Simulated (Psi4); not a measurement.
# H2Zn (SMILES [ZnH2]): wB97M-V/def2-QZVPD (sweep point 6)

Aim: the vertical electron affinity of H2Zn at wB97M-V/def2-QZVPD (sweep point 6), from 2 runs. 

Program for the calculation: Psi4 1.11.

## (1) The structure to begin with

H2Zn: 3 atoms, total charge 0, spin state singlet. As SMILES, `[ZnH2]`. Geometry: relaxed at PBE0-D4/def2-TZVP.

Bond lengths: Zn1–H2 1.544 Å, Zn1–H3 1.544 Å. Angles: H2–Zn1–H3 180.0°.

## (2) A single-point energy at wB97M-V/def2-QZVPD (sweep point 6)

File h2zn.py:

```python
import psi4

psi4.set_memory('1600 MB')
psi4.set_num_threads(1)
psi4.set_output_file('run.log', False)

molecule = psi4.geometry("""
Zn    -0.003700    -0.021600    -0.004400
H      0.590600     1.324200     0.465500
H     -0.597900    -1.367400    -0.474400
symmetry c1
""")

psi4.set_options({
    'puream': True,
    'scf_type': 'pk',
    'dft_radial_points': 99,
    'dft_spherical_points': 590,
})

e = psi4.energy('wb97m-v/def2-QZVPD')
print(f'wb97m-v/def2-QZVPD energy: {e:.10f} Eh')
```

Launch:

```sh
$ python h2zn.py
```

run.log (excerpt; [...] marks lines left out):

```text
[...]
  Running in c1 symmetry.
[...]
  Nuclear repulsion =   20.729909730469121
[...]
  Multiplicity = 1
[...]
  Nalpha       = 16
  Nbeta        = 16
[...]
   @RKS iter   1: -1777.99472274267214   -8.85148e-01   2.69333e-02 DIIS/ADIIS
[...]
   @RKS iter   9: -1780.49818109008424   -2.68690e-08   1.63789e-07 DIIS
[...]
    Orbital Energies [Eh]
    ---------------------
    Doubly Occupied:
       1A   -347.844031     2A    -42.502718     3A    -37.373919
       4A    -37.373919     5A    -37.370997     6A     -5.011014
       7A     -3.370377     8A     -3.370377     9A     -3.364180
      10A     -0.638099    11A     -0.625235    12A     -0.625235
      13A     -0.620673    14A     -0.620673    15A     -0.444951
      16A     -0.375889
[...]
  @RKS Final Energy: -1780.49818109008424
   => Energetics <=
    Nuclear Repulsion Energy =             20.7299097304691209
    One-Electron Energy =               -2524.2745316603650281
    Two-Electron Energy =                 779.8199709201355745
    DFT Exchange-Correlation Energy =     -56.9091023735178823
    Empirical Dispersion Energy =           0.0000000000000000
    VV10 Nonlocal Energy =                  0.1355722931942785
    Total Energy =                      -1780.4981810900842447
[...]
 Multipole Moments:
 ------------------------------------------------------------------------------------
     Multipole            Electronic (a.u.)      Nuclear  (a.u.)        Total (a.u.)
 ------------------------------------------------------------------------------------
 L = 1.  Multiply by 2.5417464519 to convert [e a0] to [Debye]
 Dipole X            :         -0.0001405            0.0000883           -0.0000522
 Dipole Y            :         -0.0001652            0.0001038           -0.0000614
 Dipole Z            :         -0.0000141            0.0000078           -0.0000063
 Magnitude           :                                                    0.0000809
[...]
```

The script printed:

```text
wb97m-v/def2-QZVPD energy: -1780.4981810901 Eh
```

It took 1.7 min on 1 thread of Intel Xeon Platinum 8259CL at 2.50GHz (Skylake/Cascade Lake), shared host; peak memory 1.3 GiB.

## (3) The doublet anion, same level

File run.py:

```python
import psi4

psi4.set_memory('1600 MB')
psi4.set_num_threads(1)
psi4.set_output_file('output.dat', False)

geom = psi4.geometry("""
-1 2
Zn    -0.003700    -0.021600    -0.004400
H      0.590600     1.324200     0.465500
H     -0.597900    -1.367400    -0.474400
symmetry c1
""")

psi4.set_options({
    'reference': 'uks',
    'puream': True,
    'scf_type': 'pk',
    'dft_radial_points': 99,
    'dft_spherical_points': 590,
    'maxiter': 150,
})

e_tot, wfn = psi4.energy('wb97m-v/def2-QZVPD', return_wfn=True)
print('E =', round(e_tot, 9))
for k, v in sorted(psi4.core.scalar_variables().items()):
    print(f'{k:45s} {v:18.10f}')
```

Launch:

```sh
$ python run.py
```

output.dat (excerpt; [...] marks lines left out):

```text
[...]
  Running in c1 symmetry.
[...]
  Nuclear repulsion =   20.729909730469121
[...]
  Multiplicity = 2
[...]
  Nalpha       = 17
  Nbeta        = 16
[...]
    Number of basis functions: 150
[...]
   @UKS iter   2: -1730.34423062795008    4.72067e+01   5.87812e-02 DIIS/ADIIS
[...]
   @UKS iter  10: -1780.47046518187381   -2.40127e-08   4.06213e-07 DIIS
[...]
   @S^2 Observed:                7.522607717E-01
[...]
  @UKS Final Energy: -1780.47046518187381
   => Energetics <=
    Nuclear Repulsion Energy =             20.7299097304691209
    One-Electron Energy =               -2530.7944284890149902
    Two-Electron Energy =                 786.3895638087052475
    DFT Exchange-Correlation Energy =     -56.9333884123334570
    Empirical Dispersion Energy =           0.0000000000000000
    VV10 Nonlocal Energy =                  0.1378781803005953
    Total Energy =                      -1780.4704651818738057
[...]
 Multipole Moments:
 ------------------------------------------------------------------------------------
     Multipole            Electronic (a.u.)      Nuclear  (a.u.)        Total (a.u.)
 ------------------------------------------------------------------------------------
 L = 1.  Multiply by 2.5417464519 to convert [e a0] to [Debye]
 Dipole X            :          0.0000698            0.0000883            0.0001581
 Dipole Y            :         -0.0000532            0.0001038            0.0000506
 Dipole Z            :         -0.0000153            0.0000078           -0.0000075
 Magnitude           :                                                    0.0001662
[...]
```

The script printed:

```text
E = -1780.470465182
CURRENT ENERGY                                  -1780.4704651819
CURRENT REFERENCE ENERGY                        -1780.4704651819
DD SOLVATION ENERGY                                 0.0000000000
DFT FUNCTIONAL TOTAL ENERGY                     -1780.4704651819
DFT TOTAL ENERGY                                -1780.4704651819
DFT VV10 ENERGY                                     0.1378781803
DFT XC ENERGY                                     -56.9333884123
GRID ELECTRONS ALPHA                               17.0000028634
GRID ELECTRONS BETA                                16.0000000061
GRID ELECTRONS TOTAL                               33.0000028695
NUCLEAR REPULSION ENERGY                           20.7299097305
ONE-ELECTRON ENERGY                             -2530.7944284890
PCM POLARIZATION ENERGY                             0.0000000000
PE ENERGY                                           0.0000000000
SCF ITERATION ENERGY                            -1780.4704651819
SCF ITERATIONS                                     10.0000000000
SCF TOTAL ENERGY                                -1780.4704651819
TWO-ELECTRON ENERGY                               786.3895638087
XC GRID RADIAL POINTS                              99.0000000000
XC GRID SPHERICAL POINTS                          590.0000000000
XC GRID TOTAL POINTS                           168926.0000000000
```

Wall time 2.7 min (1 thread of Intel Xeon Platinum 8259CL at 2.50GHz (Skylake/Cascade Lake), shared host); peak memory 1.3 GiB.

## (4) What came out

At wB97M-V/def2-QZVPD (sweep point 6):

| quantity | value |
| --- | --- |
| singlet H2Zn: total energy | -1780.49818 Eh |
| singlet H2Zn: dipole moment | 0.00 D |
| singlet H2Zn: HOMO energy | -10.23 eV |
| singlet H2Zn: LUMO energy | 0.43 eV |
| singlet H2Zn: HOMO–LUMO gap | 10.66 eV |
| doublet anion: total energy | -1780.47047 Eh |
| doublet anion: HOMO energy (highest over α and β) | 0.87 eV |
| doublet anion: LUMO energy (lowest over α and β) | 4.54 eV |
| doublet anion: ⟨S²⟩ | 0.752 |
| vertical electron affinity (to the doublet anion) | -0.754 eV |

In words: The anion lies 0.75 eV (72.8 kJ/mol) above the neutral: the electron isn't bound at this level, and such a value depends on the basis. The HOMO of this anion lies above zero, so its frontier levels hang on the basis. The HOMO (doublet anion) lies at positive energy, 0.87 eV: either the electron is unbound or self-interaction and a compact basis push the level up; values depend on the basis.
